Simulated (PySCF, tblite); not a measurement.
# CH₉BrOSi₄: geometry, infrared bands and NMR shifts

Aim: predict the infrared bands and NMR shifts of CH₉BrOSi₄ (`Br[Si@@H]1O[SiH2]C[SiH2][SiH2]1`).

Programs: tblite 0.8.0 and PySCF 2.14.0, with density-fitted response routines of our own. Each step states its level of theory. These are calculated values for one molecule in the gas phase, unless marked as measured. Atoms are numbered from 0 throughout.

### 1 The starting structure

16 atoms, charge 0, multiplicity 1; geometry from: force field or distance geometry start.

Bonds of the start (Å): Br0–Si1 2.22, Si1–O2 1.65, O2–Si3 1.68, Si3–C4 1.87, C4–Si5 1.85, Si5–Si6 2.34, Si6–Si1 2.32, Si1–H7 1.47, Si3–H8 1.47, Si3–H9 1.47, C4–H10 1.09, C4–H11 1.10, Si5–H12 1.49, Si5–H13 1.49, Si6–H14 1.48, Si6–H15 1.51.

### 2 Relaxing the molecule with GFN2-xTB

The job: settings as JSON, then the geometry in Å.

```
{"job": {"kind": "relax", "xc": "GFN2-xTB", "basis": "xTB"}, "charge": 0, "multiplicity": 1}
Br     3.967000     0.653000     0.483300
Si     2.037700     0.088100    -0.463400
O      1.050800     1.409300    -0.478600
Si    -0.586300     1.707600    -0.693500
C     -1.624500     0.666300     0.463200
Si    -1.217500    -1.114200     0.157400
Si     0.991100    -1.580500     0.767800
H      2.287800    -0.369200    -1.841200
H     -0.842600     3.130500    -0.424500
H     -0.941800     1.414100    -2.090900
H     -1.438000     0.939600     1.497400
H     -2.689200     0.846800     0.264200
H     -2.123100    -1.964500     0.984600
H     -1.422700    -1.483700    -1.266700
H      1.399300    -2.952000     0.376200
H      1.144300    -1.382000     2.253100
```

Command:

```console
$ OMP_NUM_THREADS=1 python probes_run.py task.json out
```

One launch serves the whole session: the jobs run in the order shown.

The program printed:

```text
step      E/eV     max force
  0    -596.46171    1.887
  1    -596.54372    0.860
  2    -596.60400    0.522
  3    -596.63705    0.578
  4    -596.68439    0.738
  5    -596.71985    0.672
  6    -596.74975    0.413
  7    -596.77050    0.331
  8    -596.79056    0.351
  9    -596.80724    0.340
 10    -596.81667    0.258
 11    -596.82266    0.176
 12    -596.82843    0.187
 13    -596.83380    0.174
 14    -596.83835    0.170
 15    -596.84146    0.135
 16    -596.84335    0.115
 17    -596.84489    0.096
 18    -596.84652    0.097
 19    -596.84829    0.106
 20    -596.85010    0.118
 21    -596.85154    0.089
 22    -596.85251    0.071
 23    -596.85330    0.068
 24    -596.85420    0.081
 25    -596.85545    0.116
 26    -596.85708    0.119
 27    -596.85869    0.092
 28    -596.85977    0.066
 29    -596.86044    0.065
 30    -596.86114    0.088
 31    -596.86211    0.098
 32    -596.86347    0.104
 33    -596.86504    0.104
 34    -596.86647    0.117
 35    -596.86763    0.090
 36    -596.86878    0.084
 37    -596.87024    0.127
 38    -596.87194    0.127
 39    -596.87340    0.091
 40    -596.87447    0.069
 41    -596.87526    0.068
 42    -596.87604    0.073
 43    -596.87692    0.090
 44    -596.87780    0.090
 45    -596.87866    0.076
 46    -596.87945    0.063
 47    -596.88011    0.067
 48    -596.88072    0.053
 49    -596.88143    0.063
 50    -596.88232    0.079
 51    -596.88310    0.095
 52    -596.88409    0.098
 53    -596.88491    0.068
 54    -596.88588    0.044
 55    -596.88623    0.047
 56    -596.88732    0.064
 57    -596.88811    0.066
 58    -596.88905    0.054
 59    -596.88955    0.045
 60    -596.88992    0.047
 61    -596.89031    0.046
 62    -596.89079    0.072
 63    -596.89140    0.081
 64    -596.89233    0.085
 65    -596.89314    0.060
 66    -596.89381    0.047
 67    -596.89430    0.042
 68    -596.89461    0.035
 69    -596.89485    0.069
 70    -596.89520    0.049
 71    -596.89589    0.047
 72    -596.89728    0.072
 73    -596.89797    0.058
 74    -596.89847    0.036
 75    -596.89873    0.037
 76    -596.89891    0.032
 77    -596.89913    0.035
 78    -596.89949    0.053
 79    -596.90006    0.075
 80    -596.90076    0.065
 81    -596.90137    0.049
 82    -596.90178    0.047
 83    -596.90204    0.042
 84    -596.90234    0.058
 85    -596.90284    0.069
 86    -596.90351    0.076
 87    -596.90423    0.072
 88    -596.90478    0.043
 89    -596.90515    0.047
 90    -596.90546    0.058
 91    -596.90590    0.062
 92    -596.90702    0.065
 93    -596.90764    0.047
 94    -596.90802    0.041
 95    -596.90825    0.041
 96    -596.90855    0.037
 97    -596.90901    0.059
 98    -596.90964    0.083
 99    -596.91029    0.079
100    -596.91077    0.049
101    -596.91106    0.046
102    -596.91129    0.039
103    -596.91158    0.064
104    -596.91203    0.083
105    -596.91281    0.072
106    -596.91345    0.063
107    -596.91383    0.043
108    -596.91400    0.029
109    -596.91412    0.030
110    -596.91427    0.033
111    -596.91447    0.031
112    -596.91469    0.028
113    -596.91493    0.037
114    -596.91515    0.036
115    -596.91534    0.028
116    -596.91548    0.024
117    -596.91558    0.023
118    -596.91568    0.030
119    -596.91580    0.028
120    -596.91603    0.035
121    -596.91625    0.050
122    -596.91651    0.052
123    -596.91679    0.050
124    -596.91708    0.055
125    -596.91738    0.047
126    -596.91768    0.044
127    -596.91799    0.042
128    -596.91832    0.048
129    -596.91872    0.055
130    -596.91923    0.063
131    -596.91991    0.075
132    -596.92072    0.075
133    -596.92145    0.059
134    -596.92185    0.050
135    -596.92217    0.050
136    -596.92244    0.035
137    -596.92267    0.028
138    -596.92281    0.023
139    -596.92290    0.021
140    -596.92298    0.021
141    -596.92309    0.022
142    -596.92321    0.023
143    -596.92332    0.021
144    -596.92338    0.020
145    -596.92341    0.014
146    -596.92344    0.010
147    -596.92346    0.011
148    -596.92348    0.013
149    -596.92350    0.013
150    -596.92352    0.010
```

Along the way: (not every step is listed)

```csv
step,energy from step 0 (eV),largest force (eV/Å)
0,0.0000,1.8872
1,-0.0820,0.8602
2,-0.1423,0.5217
3,-0.1753,0.5780
4,-0.2227,0.7380
5,-0.2581,0.6721
6,-0.2880,0.4130
7,-0.3088,0.3311
8,-0.3288,0.3508
21,-0.3898,0.0893
34,-0.4048,0.1171
47,-0.4184,0.0672
60,-0.4282,0.0465
73,-0.4363,0.0584
86,-0.4418,0.0758
99,-0.4486,0.0789
112,-0.4530,0.0276
125,-0.4557,0.0469
138,-0.4611,0.0234
145,-0.4617,0.0139
146,-0.4617,0.0103
147,-0.4617,0.0110
148,-0.4618,0.0134
149,-0.4618,0.0130
150,-0.4618,0.0102
```

Distances of close pairs at the start and the end, largest changes first:

```csv
bond,before (Å),after (Å),change (Å)
C4–Si5,1.852,1.910,+0.058
O2–Si3,1.678,1.628,-0.050
Si6–H15,1.506,1.473,-0.033
Si3–C4,1.871,1.901,+0.030
Si1–O2,1.649,1.626,-0.023
Si5–H12,1.492,1.472,-0.020
Si1–H7,1.473,1.457,-0.016
Br0–Si1,2.222,2.235,+0.013
```

The final coordinates are the input of the step that follows.

### 3 Infrared spectrum with GFN2-xTB

The job: settings as JSON, then the geometry in Å.

```
{"job": {"kind": "ir", "xc": "GFN2-xTB", "basis": "xTB"}, "charge": 0, "multiplicity": 1}
Br     2.836110     1.283699     1.413380
Si     2.085369     0.091127    -0.320914
O      0.977602     1.047419    -1.030454
Si    -0.556549     1.592150    -1.002775
C     -1.477058     0.740103     0.426049
Si    -1.356644    -1.165024     0.479870
Si     0.901739    -1.753335     0.423404
H      3.201905     0.174797    -1.253787
H     -0.449514     3.034853    -0.817605
H     -1.081502     1.188128    -2.304871
H     -1.094258     1.136804     1.369452
H     -2.525686     1.033241     0.385556
H     -2.070761    -1.641836     1.675419
H     -2.078733    -1.705456    -0.685133
H      1.210420    -2.872881    -0.484258
H      1.469961    -2.174845     1.715259
```

The program printed:

```text
mode    cm-1     km/mol
  1      24.4      2.13
  2      47.3      2.63
  3      90.9      3.64
  4     121.4      0.52
  5     169.9      2.02
  6     180.9      9.77
  7     200.1     12.43
  8     290.7     29.69
  9     330.1     22.65
 10     351.2     15.35
 11     415.1      1.98
 12     421.9      8.53
 13     469.7     33.70
 14     484.0     54.75
 15     526.4      5.28
 16     541.0     47.13
 17     551.6    377.04
 18     571.2     16.08
 19     604.7      9.64
 20     621.0     66.07
 21     654.9     38.62
 22     675.2    378.69
 23     697.9     32.47
 24     722.9    326.88
 25     765.4    341.30
 26     784.5    414.14
 27     793.1    181.57
 28     814.6     70.94
 29     820.4    231.74
 30    1015.2      8.21
 31    1033.1    476.30
 32    1135.1     81.08
 33    1457.8      3.53
 34    2149.8    133.53
 35    2160.1    173.92
 36    2175.1    475.84
 37    2179.6    334.90
 38    2276.9    226.56
 39    2280.1    493.05
 40    2306.7    219.36
 41    2949.9     37.63
 42    2985.6     25.58
```

Which atoms move in the most intense modes:

```csv
cm⁻¹,km/mol,atoms
552,377.0,"H14 36 %, H7 25 %, H13 12 %"
675,378.7,"H7 47 %, H12 12 %"
765,341.3,"H8 40 %, H9 38 %"
784,414.1,"H9 21 %, C4 21 %, H8 20 %"
1033,476.3,O2 76 %
2175,475.8,"H15 52 %, H13 43 %"
2180,334.9,H12 87 %
2280,493.1,"H9 72 %, H7 16 %"
```

### 4 NMR shieldings: PBE0/pcSseg-1

Same as in step 3 but for these lines:

```diff
@@ -1,2 +1,2 @@
-{"job": {"kind": "ir", "xc": "GFN2-xTB", "basis": "xTB"}, "charge": 0, "multiplicity": 1}
+{"job": {"kind": "nmr", "xc": "PBE0", "basis": "pcSseg-1"}, "charge": 0, "multiplicity": 1}
 Br     2.836110     1.283699     1.413380
```

Level: GIAO PBE0/pcSseg-1 NMR shielding, non-relativistic, gas phase.

The program printed:

```text
coarse grid: 65592 points
cycle   1  E = -3849.6323459352  dE = -6.012e-01  |g| = 1.059e+00  |ddm| = 3.863e+00
cycle   2  E = -3849.3870832543  dE =  2.453e-01  |g| = 1.420e+00  |ddm| = 2.000e+00
cycle   3  E = -3849.7520666971  dE = -3.650e-01  |g| = 2.994e-01  |ddm| = 1.649e+00
cycle   4  E = -3849.7671054455  dE = -1.504e-02  |g| = 6.997e-02  |ddm| = 2.932e-01
cycle   5  E = -3849.7681675255  dE = -1.062e-03  |g| = 2.784e-02  |ddm| = 9.329e-02
cycle   6  E = -3849.7683583297  dE = -1.908e-04  |g| = 3.993e-03  |ddm| = 2.897e-02
cycle   7  E = -3849.7683610511  dE = -2.721e-06  |g| = 1.209e-03  |ddm| = 6.081e-03
final grid: 131544 points
cycle   8  E = -3849.7683896353  dE =  9.502e-08  |g| = 1.387e-03  |ddm| = 3.793e-03
cycle   9  E = -3849.7683893249  dE =  3.104e-07  |g| = 1.727e-03  |ddm| = 4.256e-03
cycle  10  E = -3849.7683902319  dE = -9.069e-07  |g| = 1.929e-04  |ddm| = 2.347e-03
cycle  11  E = -3849.7683902382  dE = -6.376e-09  |g| = 2.473e-05  |ddm| = 1.707e-04
cycle  12  E = -3849.7683902384  dE = -1.237e-10  |g| = 7.865e-06  |ddm| = 3.196e-05
converged SCF energy = -3849.7683902384

GIAO shielding tensors (ppm)
atom      isotropic    diamagn.    paramagn.     s11        s22        s33       span
  0 Br    2431.131    3126.714    -695.584   1978.934   2592.454   2722.004    743.071
  1 Si     339.461     877.668    -538.206    310.867    324.920    382.597     71.729
  2 O      262.719     402.869    -140.150    162.257    278.178    347.721    185.464
  3 Si     369.091     879.852    -510.761    333.175    367.646    406.451     73.276
  4 C      195.328     260.077     -64.749    180.852    196.886    208.247     27.394
  5 Si     429.393     880.794    -451.401    406.054    416.694    465.430     59.376
  6 Si     470.894     881.918    -411.024    447.453    474.524    490.705     43.252
  7 H       25.173      26.913      -1.740     20.787     23.394     31.338     10.551
  8 H       26.255      28.634      -2.379     22.225     24.540     32.000      9.775
  9 H       26.503      29.424      -2.920     22.971     24.457     32.082      9.111
 10 H       31.296      33.414      -2.118     27.476     28.777     37.636     10.160
 11 H       31.961      30.303       1.658     26.226     28.493     41.164     14.938
 12 H       27.174      28.970      -1.796     23.386     24.695     33.441     10.054
 13 H       27.324      29.591      -2.267     23.864     25.099     33.008      9.144
 14 H       28.160      29.201      -1.042     24.631     25.290     34.558      9.927
 15 H       28.254      29.387      -1.133     24.070     26.793     33.899      9.829
```

Run time: 46 s. Hardware: 1 thread of Arm Neoverse V2, shared host; peak memory 1.1 GiB.

Shifts follow as δ = σ(reference) − σ, with reference shieldings (ppm) from runs at the same level and on the same kind of geometry: 1H TMS 31.72, 13C TMS 186.9, 29Si TMS 349.2, 17O H2O 336.1, 79Br HBr 2622. The references are single molecules in the gas phase, so shifts against H2O, NH3, PH3, H3PO4 or CFCl3 are not on the usual liquid scales and can be off by tens of ppm.

```csv
atoms,environment,σ (ppm),δ (ppm),δ scaled to CDCl3
C4,sp3 CH2 bonded to 2 Si,195.3,-8.4,-10.1
H7,"hydrogen on a silicon bonded to Br, O, Si, in a 6-membered ring",25.17,6.54,–
H8,"hydrogen on a silicon bonded to C, O, in a 6-membered ring",26.26,5.46,–
H9,"hydrogen on a silicon bonded to C, O, in a 6-membered ring",26.50,5.21,–
H12,"hydrogen on a silicon bonded to C, Si, in a 6-membered ring",27.17,4.54,–
H13,"hydrogen on a silicon bonded to C, Si, in a 6-membered ring",27.32,4.39,–
H14,"hydrogen on a silicon bonded to 2 Si, in a 6-membered ring",28.16,3.56,–
H15,"hydrogen on a silicon bonded to 2 Si, in a 6-membered ring",28.25,3.46,–
H10,hydrogen on an sp3 CH2 bonded to 2 Si,31.30,0.42,0.50
H11,hydrogen on an sp3 CH2 bonded to 2 Si,31.96,-0.24,-0.12
Br0,bromine bonded to Si,2431,191,–
Si1,"silicon bonded to Br, O, Si, H, in a 6-membered ring",339.5,9.7,–
Si3,"silicon bonded to C, O, 2 H, in a 6-membered ring",369.1,-19.9,–
Si5,"silicon bonded to C, Si, 2 H, in a 6-membered ring",429.4,-80.2,–
Si6,"silicon bonded to 2 Si, 2 H, in a 6-membered ring",470.9,-121.7,–
O2,"oxygen bonded to 2 Si, in a 6-membered ring",262.7,73.4,–
```

The scaled column applies a straight-line fit of computed shieldings to shifts measured in CDCl3, with any fitted terms for Cl, Br or S neighbours (root-mean-square error 0.16 ppm for H, 1.9 ppm for C).

Charges from the same density, by scheme (e):

```csv
atoms,Mulliken,IAO,Hirshfeld,ESP fit
Br0,-0.39,-0.29,-0.14,-0.18
Si1,0.83,0.82,0.32,0.27
O2,-0.74,-0.89,-0.31,-0.37
Si3,0.91,1.02,0.40,0.56
C4,-0.88,-0.84,-0.25,-0.46
Si5,0.35,0.48,0.26,0.25
Si6,-0.08,0.10,0.14,0.19
```

Mayer bond orders: Br0–Si1 0.88, Si1–O2 0.94, O2–Si3 0.89, Si3–C4 0.89, C4–Si5 0.92, Si5–Si6 0.87, Si6–Si1 0.88.

Ring of atoms Si1, O2, Si3, C4, Si5, Si6: NICS(0) -1.2, NICS(1) -1.0, NICS(1)zz 4.4 ppm (means of both faces).

### 5 Summary of results

```
                                 quantity                                                      value
strongest single infrared mode (GFN2-xTB)                                      2280 cm⁻¹, 493 km/mol
             zero-point energy (GFN2-xTB)                                              57.0 kcal/mol
   13C shifts against TMS (PBE0/pcSseg-1)                                                   -8.4 ppm
    1H shifts against TMS (PBE0/pcSseg-1)  6.54, 5.46, 5.21, 4.54, 4.39, 3.56, 3.46, 0.42, -0.24 ppm
  79Br shifts against HBr (PBE0/pcSseg-1)                                                    191 ppm
  29Si shifts against TMS (PBE0/pcSseg-1)                              9.7, -19.9, -80.2, -121.7 ppm
   17O shifts against H2O (PBE0/pcSseg-1)                                                   73.4 ppm
```

In words: Over 150 steps the energy fell by 0.462 eV; of the close pairs, C4–Si5 changed most, 1.852 to 1.910 Å. All 42 modes are real, so the xTB geometry is a minimum. GFN2-xTB is a fitted tight-binding method: band positions and strengths are rough. Its intensities can rank the bands wrongly. At PBE0/pcSseg-1: Shielding is most anisotropic at Br0 (span 743 ppm, paramagnetic term -696 ppm). Spin-orbit coupling is left out, which matters for shieldings and couplings at and beside the heavy atoms.
